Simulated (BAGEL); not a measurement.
**C2H2ClSe− (SMILES C=C(Cl)[Se-]) at HF/def2-SVP (density fitting with qzvpp-jkfit)**

Aim: the energy change on altering one bond length of C2H2ClSe− at HF/def2-SVP (density fitting with qzvpp-jkfit), from 2 runs. 

The results are computed with BAGEL 1.2.2.

4 further runs of the same task are left out: 4 that didn't finish.

## (1) The system as given

The species is C2H2ClSe− (6 atoms), meant as a singlet with charge -1. As SMILES, `C=C(Cl)[Se-]`. The shape comes from GFN2-xTB, which is rough for such elements, and wasn't checked as a minimum.

Bond lengths: C1–C2 1.327 Å, C2–Cl3 1.745 Å, C2–Se4 1.857 Å, C1–H5 1.076 Å, C1–H6 1.078 Å. Angles: C1–C2–Cl3 117.4°, C1–C2–Se4 125.8°, Cl3–C2–Se4 116.9°, C2–C1–H5 119.5°, C2–C1–H6 122.4°, H5–C1–H6 118.1°.

## (2) A single-point energy at HF/def2-SVP (density fitting with qzvpp-jkfit)

input.json reads:

```json
{ "bagel": [

{
  "title": "molecule",
  "basis": "svp",
  "df_basis": "qzvpp-jkfit",
  "angstrom": true,
  "geometry": [
    { "atom": "C", "xyz": [    0.602270,    0.080310,    0.510290 ] },
    { "atom": "C", "xyz": [   -0.403800,   -0.058580,   -0.343140 ] },
    { "atom": "Cl", "xyz": [   -1.364610,    1.356570,   -0.687360 ] },
    { "atom": "Se", "xyz": [   -0.883550,   -1.629610,   -1.210010 ] },
    { "atom": "H", "xyz": [    1.216880,   -0.770130,    0.747260 ] },
    { "atom": "H", "xyz": [    0.832820,    1.021430,    0.982950 ] }
  ]
},
{
  "title": "hf",
  "charge": -1
},
{
  "title": "print",
  "file": "orbitals.molden",
  "orbitals": true
}

]}
```

The run is started by

```bash
$ BAGEL_NUM_THREADS=1 BAGEL input.json > input.out
```

The program printed:

```text
* using 1 threads per process

  ===============================================================
  ===============================================================

  *** Geometry ***

  { "atom" : "C", "xyz" : [      1.138125,      0.151764,      0.964308 ] },
  { "atom" : "C", "xyz" : [     -0.763071,     -0.110700,     -0.648441 ] },
  { "atom" : "Cl", "xyz" : [     -2.578739,      2.563546,     -1.298922 ] },
  { "atom" : "Se", "xyz" : [     -1.669668,     -3.079517,     -2.286588 ] },
  { "atom" : "H", "xyz" : [      2.299570,     -1.455335,      1.412117 ] },
  { "atom" : "H", "xyz" : [      1.573802,      1.930223,      1.857506 ] },

  Number of auxiliary basis functions:      580

  Since a DF basis is specified, we compute 2- and 3-index integrals:
    o Being stored without compression. Storage requirement is 0.036 GB

  Number of basis functions:       88
  Number of electrons      :       65

    * METHOD: MOLECULE                             0.35

  *** RHF ***

  === Nuclear Repulsion ===
   287.1219254891

      * DIIS with orbital gradients will be used.

  === RHF iteration (svp) ===
      0      -2935.63127202          0.01175876           0.13
      1      -2935.71842736          0.00561249           0.12
      2      -2935.73455098          0.00114778           0.12
      3      -2935.73604234          0.00036713           0.12
      4      -2935.73615950          0.00012846           0.12
      5      -2935.73618722          0.00006682           0.12
      6      -2935.73619480          0.00002403           0.12
      7      -2935.73619564          0.00000823           0.12
      8      -2935.73619575          0.00000234           0.12
      9      -2935.73619575          0.00000123           0.12
     10      -2935.73619576          0.00000040           0.12
     11      -2935.73619576          0.00000014           0.12
     12      -2935.73619576          0.00000006           0.12
     13      -2935.73619576          0.00000002           0.12
     14      -2935.73619576          0.00000001           0.12
    * SCF iteration converged.

    * Permanent dipole moment:
           (   -0.140423,    -0.748531,    -0.341605) a.u.

    * METHOD: HF                                   2.06

    * METHOD: PRINT                                0.02

  ===============================================================
```

Run time: 2.5 s. Hardware: 1 thread of Arm Neoverse V1, shared host; peak memory 0.16 GiB.

## (3) The distorted shape, same level

input.json reads:

```json
{ "bagel" : [

{
  "title" : "molecule",
  "basis" : "svp",
  "df_basis" : "qzvpp-jkfit",
  "angstrom" : true,
  "geometry" : [
    { "atom" : "C", "xyz" : [    1.755221,   -1.617839,    0.923346 ] },
    { "atom" : "C", "xyz" : [    0.749151,   -1.756729,    0.069916 ] },
    { "atom" : "Cl", "xyz" : [   -1.364610,    1.356570,   -0.687360 ] },
    { "atom" : "Se", "xyz" : [    0.269401,   -3.327759,   -0.796954 ] },
    { "atom" : "H", "xyz" : [    2.369831,   -2.468279,    1.160316 ] },
    { "atom" : "H", "xyz" : [    1.985771,   -0.676719,    1.396006 ] }
  ]
},
{ "title" : "hf", "charge" : -1 },
{ "title" : "print", "file" : "orbitals.molden", "orbitals" : true }

]}
```

The run is started by

```bash
$ BAGEL_NUM_THREADS=1 BAGEL input.json > input.out
```

The program printed:

```text
* using 1 threads per process

  ===============================================================
  ===============================================================

  *** Geometry ***

  { "atom" : "C", "xyz" : [      3.316887,     -3.057273,      1.744871 ] },
  { "atom" : "C", "xyz" : [      1.415690,     -3.319737,      0.132122 ] },
  { "atom" : "Cl", "xyz" : [     -2.578739,      2.563546,     -1.298922 ] },
  { "atom" : "Se", "xyz" : [      0.509094,     -6.288553,     -1.506025 ] },
  { "atom" : "H", "xyz" : [      4.478332,     -4.664371,      2.192679 ] },
  { "atom" : "H", "xyz" : [      3.752563,     -1.278814,      2.638069 ] },

  Number of auxiliary basis functions:      580

  Since a DF basis is specified, we compute 2- and 3-index integrals:
    o Being stored without compression. Storage requirement is 0.036 GB

  Number of basis functions:       88
  Number of electrons      :       65

    * METHOD: MOLECULE                             0.34

  *** RHF ***

  === Nuclear Repulsion ===
   221.3776800749

      * DIIS with orbital gradients will be used.

  === RHF iteration (svp) ===
      0      -2935.50497908          0.01128971           0.14
      1      -2935.60881920          0.00618861           0.13
      2      -2935.63131282          0.00142032           0.13
      3      -2935.63376520          0.00075903           0.13
      4      -2935.63428929          0.00032016           0.13
      5      -2935.63440541          0.00013424           0.13
      6      -2935.63444464          0.00006688           0.13
      7      -2935.63445477          0.00002713           0.13
      8      -2935.63445696          0.00001340           0.14
      9      -2935.63445740          0.00000832           0.13
     10      -2935.63445763          0.00000330           0.13
     11      -2935.63445764          0.00000195           0.14
     12      -2935.63445765          0.00000070           0.13
     13      -2935.63445765          0.00000039           0.14
     14      -2935.63445765          0.00000016           0.13
     15      -2935.63445765          0.00000008           0.13
     16      -2935.63445765          0.00000003           0.13
     17      -2935.63445765          0.00000002           0.13
     18      -2935.63445765          0.00000001           0.13
     19      -2935.63445765          0.00000001           0.13
    * SCF iteration converged.

    * Permanent dipole moment:
           (   -2.879646,     4.700862,    -0.890509) a.u.

    * METHOD: HF                                   2.97

    * METHOD: PRINT                                0.02

  ===============================================================
```

Wall time 3.6 s (1 thread of Arm Neoverse V1, shared host); peak memory 0.16 GiB.

## (4) Summary of results

Level: HF/def2-SVP (density fitting with qzvpp-jkfit).

| quantity | value |
| --- | --- |
| first shape: total energy | -2935.73620 Eh |
| first shape: HOMO energy | -2.14 eV |
| first shape: LUMO energy | 9.21 eV |
| first shape: HOMO–LUMO gap (to an unbound level, set by the basis) | 11.36 eV |
| distorted shape: total energy | -2935.63446 Eh |
| distorted shape: HOMO energy | -2.97 eV |
| distorted shape: LUMO energy | 2.88 eV |
| distorted shape: HOMO–LUMO gap (to an unbound level, set by the basis) | 5.85 eV |
| energy change with the C2–Cl3 bond stretched from 1.745 to 3.839 Å | 2.768 eV |

**Reading.** With the C2–Cl3 bond stretched from 1.745 to 3.839 Å the energy rises by 2.77 eV (267 kJ/mol). The first shape isn't relaxed at this level, so the change isn't measured from a minimum.
